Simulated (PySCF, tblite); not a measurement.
# C₄H₁₂AlClO, a complex of two parts: infrared bands, NMR shifts, interaction energy and electronic excitations, part 3 of 3

tblite 0.8.0 and PySCF 2.14.0. Atoms count from 0, parts from 1. Earlier steps stand in the parts before.

## Step 7: Interaction energy: PBE-D3(BJ)/def2-SVPD

What the job is given:

```
{"job": {"kind": "inter", "xc": "PBE", "basis": "def2-SVPD", "disp": "d3bj"}, "charge": 0, "multiplicity": 1, "parts": [{"atoms": "0-9", "charge": 0, "multiplicity": 1}, {"atoms": "10-18", "charge": 0, "multiplicity": 1}]}
C     -0.125968     1.276730     0.572910
Al     0.187177    -0.694846     0.769919
C     -0.479893    -1.920147    -0.676414
Cl     1.937865    -1.262084     1.709988
H      0.543074     1.633747    -0.217436
H      0.100244     1.900622     1.444229
H     -1.131973     1.547771     0.241563
H     -1.534651    -1.766408    -0.921043
H     -0.354796    -2.994287    -0.503170
H      0.066184    -1.714022    -1.602089
C     -1.176270    -2.477756     2.681828
O     -1.120921    -1.141165     2.233110
C     -1.992787    -0.282423     2.931842
H     -0.450710    -3.035554     2.091080
H     -0.908498    -2.542567     3.740743
H     -2.176703    -2.893850     2.528967
H     -3.030497    -0.610988     2.815986
H     -1.739632    -0.254515     3.996255
H     -1.869830     0.707119     2.500086
```

With the program's defaults for keys left out, this is: PBE-D3(BJ)/def2-SVPD interaction energy, counterpoise and uncorrected, gas phase.

The log of the run:

```text
part 1, own basis, geometry of the cluster
coarse grid: 9144 points
cycle   1  E = -781.5640757579  dE = -6.838e-03  |g| = 6.781e-01  |ddm| = 3.747e+00
cycle   2  E = -781.3454446692  dE =  2.186e-01  |g| = 1.069e+00  |ddm| = 2.108e+00
cycle   3  E = -781.6941609486  dE = -3.487e-01  |g| = 7.891e-02  |ddm| = 1.395e+00
cycle   4  E = -781.6959671618  dE = -1.806e-03  |g| = 3.480e-02  |ddm| = 1.869e-01
cycle   5  E = -781.6962977762  dE = -3.306e-04  |g| = 8.777e-03  |ddm| = 6.086e-02
cycle   6  E = -781.6963230176  dE = -2.524e-05  |g| = 1.714e-03  |ddm| = 1.530e-02
cycle   7  E = -781.6963239490  dE = -9.314e-07  |g| = 3.356e-04  |ddm| = 3.911e-03
final grid: 78288 points
cycle   8  E = -781.8156675644  dE = -1.078e-05  |g| = 1.082e-02  |ddm| = 6.777e-02
cycle   9  E = -781.8156109487  dE =  5.662e-05  |g| = 1.789e-02  |ddm| = 2.930e-02
cycle  10  E = -781.8156985186  dE = -8.757e-05  |g| = 9.228e-04  |ddm| = 1.902e-02
cycle  11  E = -781.8156988095  dE = -2.910e-07  |g| = 1.348e-04  |ddm| = 1.664e-03
cycle  12  E = -781.8156988140  dE = -4.494e-09  |g| = 5.861e-05  |ddm| = 2.998e-04
cycle  13  E = -781.8156988152  dE = -1.186e-09  |g| = 7.400e-06  |ddm| = 1.198e-04
cycle  14  E = -781.8156988152  dE = -1.478e-11  |g| = 3.634e-06  |ddm| = 1.239e-05
converged SCF energy = -781.8156988152

part 2, own basis, geometry of the cluster
coarse grid: 6984 points
cycle   1  E = -154.6137789882  dE =  1.043e-01  |g| = 5.575e-01  |ddm| = 3.478e+00
cycle   2  E = -154.3647946122  dE =  2.490e-01  |g| = 1.232e+00  |ddm| = 1.402e+00
cycle   3  E = -154.6808958633  dE = -3.161e-01  |g| = 1.180e-01  |ddm| = 1.062e+00
cycle   4  E = -154.6833532174  dE = -2.457e-03  |g| = 5.356e-02  |ddm| = 1.415e-01
cycle   5  E = -154.6840040157  dE = -6.508e-04  |g| = 9.914e-03  |ddm| = 5.419e-02
cycle   6  E = -154.6840269810  dE = -2.297e-05  |g| = 9.295e-04  |ddm| = 1.197e-02
cycle   7  E = -154.6840272267  dE = -2.458e-07  |g| = 1.813e-04  |ddm| = 1.664e-03
final grid: 65856 points
cycle   8  E = -154.7216448889  dE = -9.321e-06  |g| = 1.489e-02  |ddm| = 7.026e-02
cycle   9  E = -154.7215447431  dE =  1.001e-04  |g| = 2.727e-02  |ddm| = 3.101e-02
cycle  10  E = -154.7216886003  dE = -1.439e-04  |g| = 3.278e-03  |ddm| = 1.940e-02
cycle  11  E = -154.7216911044  dE = -2.504e-06  |g| = 2.076e-04  |ddm| = 2.809e-03
cycle  12  E = -154.7216911152  dE = -1.079e-08  |g| = 3.443e-05  |ddm| = 3.213e-04
cycle  13  E = -154.7216911155  dE = -3.124e-10  |g| = 4.903e-06  |ddm| = 6.063e-05
converged SCF energy = -154.7216911155

part 1, own basis, relaxed alone
coarse grid: 9144 points
cycle   1  E = -781.5742636096  dE =  1.091e-02  |g| = 6.737e-01  |ddm| = 3.714e+00
cycle   2  E = -781.3937631403  dE =  1.805e-01  |g| = 1.016e+00  |ddm| = 1.977e+00
cycle   3  E = -781.7006136782  dE = -3.069e-01  |g| = 6.761e-02  |ddm| = 1.280e+00
cycle   4  E = -781.7017372703  dE = -1.124e-03  |g| = 3.214e-02  |ddm| = 1.550e-01
cycle   5  E = -781.7020231805  dE = -2.859e-04  |g| = 6.382e-03  |ddm| = 5.253e-02
cycle   6  E = -781.7020353530  dE = -1.217e-05  |g| = 1.375e-03  |ddm| = 1.061e-02
cycle   7  E = -781.7020359861  dE = -6.331e-07  |g| = 2.189e-04  |ddm| = 3.697e-03
final grid: 78288 points
cycle   8  E = -781.8209174120  dE = -9.232e-06  |g| = 1.079e-02  |ddm| = 6.191e-02
cycle   9  E = -781.8208666295  dE =  5.078e-05  |g| = 1.737e-02  |ddm| = 2.879e-02
cycle  10  E = -781.8209481496  dE = -8.152e-05  |g| = 8.698e-04  |ddm| = 1.817e-02
cycle  11  E = -781.8209483917  dE = -2.421e-07  |g| = 1.030e-04  |ddm| = 1.485e-03
cycle  12  E = -781.8209483943  dE = -2.602e-09  |g| = 4.871e-05  |ddm| = 2.395e-04
cycle  13  E = -781.8209483951  dE = -8.000e-10  |g| = 4.861e-06  |ddm| = 1.031e-04
converged SCF energy = -781.8209483951

part 2, own basis, relaxed alone
coarse grid: 6984 points
cycle   1  E = -154.6146280468  dE =  1.135e-01  |g| = 5.546e-01  |ddm| = 3.472e+00
cycle   2  E = -154.3709030440  dE =  2.437e-01  |g| = 1.220e+00  |ddm| = 1.381e+00
cycle   3  E = -154.6812052659  dE = -3.103e-01  |g| = 1.156e-01  |ddm| = 1.038e+00
cycle   4  E = -154.6835468221  dE = -2.342e-03  |g| = 5.290e-02  |ddm| = 1.383e-01
cycle   5  E = -154.6841805491  dE = -6.337e-04  |g| = 9.938e-03  |ddm| = 5.346e-02
cycle   6  E = -154.6842036718  dE = -2.312e-05  |g| = 9.241e-04  |ddm| = 1.198e-02
cycle   7  E = -154.6842039153  dE = -2.435e-07  |g| = 1.798e-04  |ddm| = 1.658e-03
final grid: 65856 points
cycle   8  E = -154.7219563825  dE = -7.560e-06  |g| = 1.561e-02  |ddm| = 7.235e-02
cycle   9  E = -154.7218425161  dE =  1.139e-04  |g| = 2.908e-02  |ddm| = 3.173e-02
cycle  10  E = -154.7220032984  dE = -1.608e-04  |g| = 3.204e-03  |ddm| = 2.018e-02
cycle  11  E = -154.7220057473  dE = -2.449e-06  |g| = 2.193e-04  |ddm| = 2.818e-03
cycle  12  E = -154.7220057594  dE = -1.210e-08  |g| = 3.739e-05  |ddm| = 3.407e-04
cycle  13  E = -154.7220057598  dE = -3.653e-10  |g| = 4.833e-06  |ddm| = 6.426e-05
converged SCF energy = -154.7220057598

cluster
final grid: 144144 points
cycle   1  E = -936.5718558955  dE = -4.709e-02  |g| = 9.111e-02  |ddm| = 5.312e+00
cycle   2  E = -936.5720079253  dE = -1.520e-04  |g| = 9.353e-02  |ddm| = 4.051e-01
cycle   3  E = -936.5741891747  dE = -2.181e-03  |g| = 2.399e-02  |ddm| = 1.927e-01
cycle   4  E = -936.5742960498  dE = -1.069e-04  |g| = 7.635e-03  |ddm| = 2.831e-02
cycle   5  E = -936.5743064814  dE = -1.043e-05  |g| = 1.969e-03  |ddm| = 9.716e-03
cycle   6  E = -936.5743073869  dE = -9.055e-07  |g| = 3.509e-04  |ddm| = 2.808e-03
cycle   7  E = -936.5743074210  dE = -3.409e-08  |g| = 9.701e-05  |ddm| = 7.935e-04
cycle   8  E = -936.5743074236  dE = -2.564e-09  |g| = 2.546e-05  |ddm| = 2.059e-04
cycle   9  E = -936.5743074237  dE = -1.621e-10  |g| = 8.541e-06  |ddm| = 4.881e-05
converged SCF energy = -936.5743074237

part 1 in the basis of the cluster
final grid: 144144 points
cycle   1  E = -781.8187429025  dE = -3.063e-03  |g| = 3.732e-03  |ddm| = 4.325e+00
cycle   2  E = -781.8187443913  dE = -1.489e-06  |g| = 1.716e-03  |ddm| = 3.199e-02
cycle   3  E = -781.8187448456  dE = -4.543e-07  |g| = 1.052e-03  |ddm| = 6.053e-03
cycle   4  E = -781.8187451352  dE = -2.896e-07  |g| = 2.277e-04  |ddm| = 1.775e-03
cycle   5  E = -781.8187451496  dE = -1.437e-08  |g| = 5.896e-05  |ddm| = 4.485e-04
cycle   6  E = -781.8187451505  dE = -9.263e-10  |g| = 1.859e-05  |ddm| = 2.044e-04
converged SCF energy = -781.8187451505

part 2 in the basis of the cluster
final grid: 144144 points
cycle   1  E = -154.7235728522  dE = -1.883e-03  |g| = 3.618e-03  |ddm| = 1.853e+00
cycle   2  E = -154.7235722857  dE =  5.665e-07  |g| = 3.965e-03  |ddm| = 1.932e-02
cycle   3  E = -154.7235752585  dE = -2.973e-06  |g| = 1.315e-03  |ddm| = 6.304e-03
cycle   4  E = -154.7235755641  dE = -3.056e-07  |g| = 3.263e-04  |ddm| = 1.318e-03
cycle   5  E = -154.7235755851  dE = -2.091e-08  |g| = 1.093e-04  |ddm| = 4.393e-04
cycle   6  E = -154.7235755880  dE = -2.964e-09  |g| = 1.211e-05  |ddm| = 1.480e-04
cycle   7  E = -154.7235755881  dE = -4.732e-11  |g| = 8.553e-07  |ddm| = 2.967e-05
converged SCF energy = -154.7235755881

Interaction energy (kcal/mol)
  counterpoise      -23.894
  uncorrected       -27.000
  dispersion part    -3.822
  deformation         3.477
  binding           -20.417

Decomposition of the uncorrected value (kcal/mol)
  electrostatic     -47.475
  Pauli              55.383
  orbital           -31.086
  dispersion         -3.822

Charge of each part in the cluster: -0.129 0.129
```

Run time: 43 s. Hardware: 1 thread of AMD EPYC 9R45, shared host; peak memory 0.66 GiB.

Counterpoise interaction energy: -23.89 kcal/mol.

## Step 8: Shielding tensors: wB97X-D/def2-SVP

Settings changed since step 7:

```diff
@@ -1,2 +1,2 @@
-{"job": {"kind": "inter", "xc": "PBE", "basis": "def2-SVPD", "disp": "d3bj"}, "charge": 0, "multiplicity": 1, "parts": [{"atoms": "0-9", "charge": 0, "multiplicity": 1}, {"atoms": "10-18", "charge": 0, "multiplicity": 1}]}
+{"job": {"kind": "nmr", "xc": "wB97X-D", "basis": "def2-SVP", "pop": true, "scf": {"level_shift": 0.1}}, "charge": 0, "multiplicity": 1, "parts": [{"atoms": "0-9", "charge": 0, "multiplicity": 1}, {"atoms": "10-18", "charge": 0, "multiplicity": 1}]}
 C     -0.125968     1.276730     0.572910
```

Method: GIAO wB97X-D/def2-SVP NMR shielding, non-relativistic, gas phase.

The log of the run:

```text
final grid: 144144 points
cycle   1  E = -937.0384554905  dE =  4.543e-01  |g| = 5.568e-01  |ddm| = 3.948e+00
cycle   2  E = -937.0910285722  dE = -5.257e-02  |g| = 3.960e-01  |ddm| = 8.290e-01
cycle   3  E = -937.1202909155  dE = -2.926e-02  |g| = 6.451e-02  |ddm| = 2.792e-01
cycle   4  E = -937.1212944265  dE = -1.004e-03  |g| = 2.634e-02  |ddm| = 9.159e-02
cycle   5  E = -937.1214919090  dE = -1.975e-04  |g| = 4.114e-03  |ddm| = 3.401e-02
cycle   6  E = -937.1215012155  dE = -9.306e-06  |g| = 1.544e-03  |ddm| = 1.053e-02
cycle   7  E = -937.1215024802  dE = -1.265e-06  |g| = 3.577e-04  |ddm| = 3.894e-03
cycle   8  E = -937.1215025951  dE = -1.149e-07  |g| = 9.894e-05  |ddm| = 1.386e-03
cycle   9  E = -937.1215026037  dE = -8.681e-09  |g| = 2.895e-05  |ddm| = 3.901e-04
cycle  10  E = -937.1215026044  dE = -6.789e-10  |g| = 8.781e-06  |ddm| = 1.087e-04
level shift removed, Fock matrix diagonalised once more
converged SCF energy = -937.1215026044

GIAO shielding tensors (ppm)
atom      isotropic    diamagn.    paramagn.     s11        s22        s33       span
  0 C      204.043     249.982     -45.939    201.444    204.403    206.282      4.838
  1 Al     443.888     800.458    -356.570    408.376    427.979    495.310     86.935
  2 C      203.513     249.893     -46.381    199.874    203.872    206.792      6.918
  3 Cl     991.665    1150.904    -159.239    911.073    998.658   1065.264    154.190
  4 H       32.409      33.042      -0.633     28.183     29.387     39.658     11.475
  5 H       32.480      32.443       0.037     28.563     29.763     39.113     10.551
  6 H       32.668      33.955      -1.287     28.698     30.006     39.300     10.602
  7 H       32.721      33.493      -0.771     28.576     30.120     39.468     10.891
  8 H       32.465      31.686       0.779     28.306     30.270     38.819     10.513
  9 H       32.476      32.890      -0.414     28.283     29.413     39.734     11.451
 10 C      138.441     239.751    -101.311    112.122    113.213    189.986     77.864
 11 O      334.432     403.657     -69.226    312.914    325.527    364.854     51.940
 12 C      138.915     241.954    -103.038    110.994    111.965    193.787     82.793
 13 H       27.409      29.521      -2.112     22.860     27.511     31.857      8.997
 14 H       28.657      25.848       2.809     25.174     25.821     34.976      9.802
 15 H       28.750      27.124       1.625     25.351     25.814     35.084      9.733
 16 H       28.716      28.365       0.351     25.091     25.798     35.258     10.167
 17 H       28.641      27.218       1.423     24.978     25.751     35.193     10.214
 18 H       27.789      31.685      -3.897     21.968     29.012     32.387     10.419

== part 1 alone, relaxed ==
final grid: 78288 points
cycle   1  E = -782.1857583556  dE =  1.970e-02  |g| = 3.482e-01  |ddm| = 2.856e+00
cycle   2  E = -782.2190999924  dE = -3.334e-02  |g| = 1.698e-01  |ddm| = 6.140e-01
cycle   3  E = -782.2268635639  dE = -7.764e-03  |g| = 2.129e-02  |ddm| = 2.004e-01
cycle   4  E = -782.2271918052  dE = -3.282e-04  |g| = 9.052e-03  |ddm| = 6.338e-02
cycle   5  E = -782.2272310540  dE = -3.925e-05  |g| = 2.610e-03  |ddm| = 1.654e-02
cycle   6  E = -782.2272359823  dE = -4.928e-06  |g| = 5.526e-04  |ddm| = 7.476e-03
cycle   7  E = -782.2272363270  dE = -3.447e-07  |g| = 1.398e-04  |ddm| = 2.300e-03
cycle   8  E = -782.2272363474  dE = -2.037e-08  |g| = 3.704e-05  |ddm| = 5.929e-04
cycle   9  E = -782.2272363488  dE = -1.438e-09  |g| = 9.010e-06  |ddm| = 1.643e-04
cycle  10  E = -782.2272363489  dE = -9.868e-11  |g| = 2.427e-06  |ddm| = 4.519e-05
level shift removed, Fock matrix diagonalised once more
converged SCF energy = -782.2272363489

GIAO shielding tensors (ppm)
atom      isotropic    diamagn.    paramagn.     s11        s22        s33       span
  0 C      200.277     247.423     -47.146    196.088    197.549    207.194     11.107
  1 Al     362.421     797.626    -435.205    283.742    386.993    416.529    132.787
  2 C      200.331     247.432     -47.102    195.936    198.182    206.874     10.938
  3 Cl     907.184    1148.626    -241.442    741.201    983.619    996.732    255.531
  4 H       32.001      29.631       2.370     28.091     29.182     38.731     10.639
  5 H       31.983      29.350       2.633     27.638     29.568     38.742     11.104
  6 H       32.085      30.631       1.454     27.773     29.329     39.154     11.381
  7 H       32.095      30.659       1.437     27.749     29.359     39.177     11.428
  8 H       31.983      29.405       2.578     27.769     29.445     38.735     10.966
  9 H       31.997      29.543       2.454     27.963     29.301     38.728     10.765

== part 2 alone, relaxed ==
final grid: 65856 points
cycle   1  E = -154.7952334856  dE =  2.145e-01  |g| = 5.561e-01  |ddm| = 2.676e+00
cycle   2  E = -154.8086096495  dE = -1.338e-02  |g| = 5.297e-01  |ddm| = 7.261e-01
cycle   3  E = -154.8570795125  dE = -4.847e-02  |g| = 3.654e-02  |ddm| = 2.987e-01
cycle   4  E = -154.8573584819  dE = -2.790e-04  |g| = 7.234e-03  |ddm| = 3.143e-02
cycle   5  E = -154.8573728319  dE = -1.435e-05  |g| = 1.838e-03  |ddm| = 9.235e-03
cycle   6  E = -154.8573738792  dE = -1.047e-06  |g| = 3.396e-04  |ddm| = 2.629e-03
cycle   7  E = -154.8573739369  dE = -5.765e-08  |g| = 7.445e-05  |ddm| = 8.317e-04
cycle   8  E = -154.8573739420  dE = -5.098e-09  |g| = 2.287e-05  |ddm| = 3.072e-04
cycle   9  E = -154.8573739425  dE = -5.283e-10  |g| = 5.008e-06  |ddm| = 1.135e-04
level shift removed, Fock matrix diagonalised once more
converged SCF energy = -154.8573739425

GIAO shielding tensors (ppm)
atom      isotropic    diamagn.    paramagn.     s11        s22        s33       span
  0 C      137.808     243.363    -105.555    109.777    112.652    190.996     81.219
  1 O      343.512     390.707     -47.194    332.568    339.066    358.903     26.335
  2 C      137.816     243.365    -105.550    109.781    112.664    191.002     81.220
  3 H       28.301      29.233      -0.932     24.712     26.139     34.052      9.340
  4 H       28.941      30.436      -1.495     25.698     26.925     34.201      8.503
  5 H       28.902      30.390      -1.488     25.620     26.893     34.193      8.573
  6 H       28.915      30.407      -1.492     25.654     26.890     34.201      8.547
  7 H       28.930      30.421      -1.491     25.664     26.930     34.197      8.532
  8 H       28.302      29.235      -0.933     24.713     26.141     34.052      9.338
```

It took 26 s on 1 thread of AMD EPYC 9R45, shared host; peak memory 0.86 GiB.

In short: δ C10 58.0, C12 57.5, C2 -7.1, C0 -7.6, H13 4.52, H18 4.14 ppm.

## Step 9: Comparing the runs: NMR shifts

Shifts (ppm) of some atoms, chosen among heavy atoms and hydrogens apart, with basis size and wall time:

```tsv
run	C10	C12	C2	C0	H18	H17	O11	functions	time
PBE0/pcSseg-1	61.7	61.7	-8.9	-9.5	4.32	3.41	9.8	193	38 s
wB97X-D/def2-SVP	58.0	57.5	-7.1	-7.6	4.14	3.29	8.6	166	26 s
```

## Step 10: Side by side

Energies in kcal/mol, with wall time:

```tsv
run	counterpoise	BSSE	electrostatic	Pauli	orbital	dispersion	time
PBE0-D3(BJ)/def2-SVPD	-26.79	2.78	-46.25	49.53	-29.20	-3.65	57 s
PBE-D3(BJ)/def2-SVPD	-23.89	3.11	-47.48	55.38	-31.09	-3.82	43 s
```

## Step 11: What came out

The summary covers parts 1 to 3.

| quantity | value |
| --- | --- |
| binding energy (GFN2-xTB) | -20.76 kcal/mol |
| strongest single infrared mode (GFN2-xTB) | 644 cm⁻¹ |
| ¹³C shifts against TMS (PBE0/pcSseg-1) | 61.7, 61.7, -8.9, -9.5 ppm |
| ¹H shifts against TMS (PBE0/pcSseg-1) | 4.56, 4.32, 3.41, 3.38, 3.33, 3.28, -0.44, -0.49, -0.51, -0.52, -0.71, -0.77 ppm |
| ²⁷Al shifts against AlH4- (PBE0/pcSseg-1) | 96.8 ppm |
| ³⁵Cl shifts against HCl (PBE0/pcSseg-1) | -23 ppm |
| ¹⁷O shifts against H2O (PBE0/pcSseg-1) | 9.8 ppm |
| largest proton shift on binding | H7, -0.72 ppm |
| interaction energy, counterpoise (PBE0-D3(BJ)/def2-SVPD) | -26.79 kcal/mol |
| superposition error | 2.78 kcal/mol |
| binding energy (with deformation) | -22.69 kcal/mol |
| ΔG of binding, 298 K, 1 atm (xTB thermal terms) | -9.4 kcal/mol |
| lowest singlet (CAM-B3LYP/def2-SVP) | 7.39 eV (168 nm), f = 0.113 |
| lowest triplet | 6.96 eV |
| range of the shift of C12 | 57.5 to 61.7 ppm |
| range of the interaction energy over the runs of this table | -26.79 to -23.89 kcal/mol |

In words: On relaxing, metal atoms bound new neighbours (Al1–O11). In the structure that the search hands on, at its xTB geometry, the leading contact, judged by the atoms' radii, is Al1···O11 (bond, 2.01 Å). No mode is imaginary at GFN2-xTB; the softest lies at 20 cm⁻¹. At PBE0/pcSseg-1: Shielding is most anisotropic at Cl3 (span 164 ppm, paramagnetic term -179 ppm). On binding (GIAO PBE0/pcSseg-1 NMR shielding, non-relativistic, gas phase), H7 moves most among the protons, 0.72 ppm upfield. With harmonic xTB thermal terms the free energy of binding in the gas phase is about -9.4 kcal/mol; soft modes make that rough. The geometry is that of tight binding, not a minimum at this level, so the binding values are rough. The basis of CAM-B3LYP/def2-SVP has no diffuse functions, so Rydberg states are missing and the high states are unreliable. The interaction energy runs from -26.79 (PBE0-D3(BJ)/def2-SVPD) to -23.89 kcal/mol (PBE-D3(BJ)/def2-SVPD).
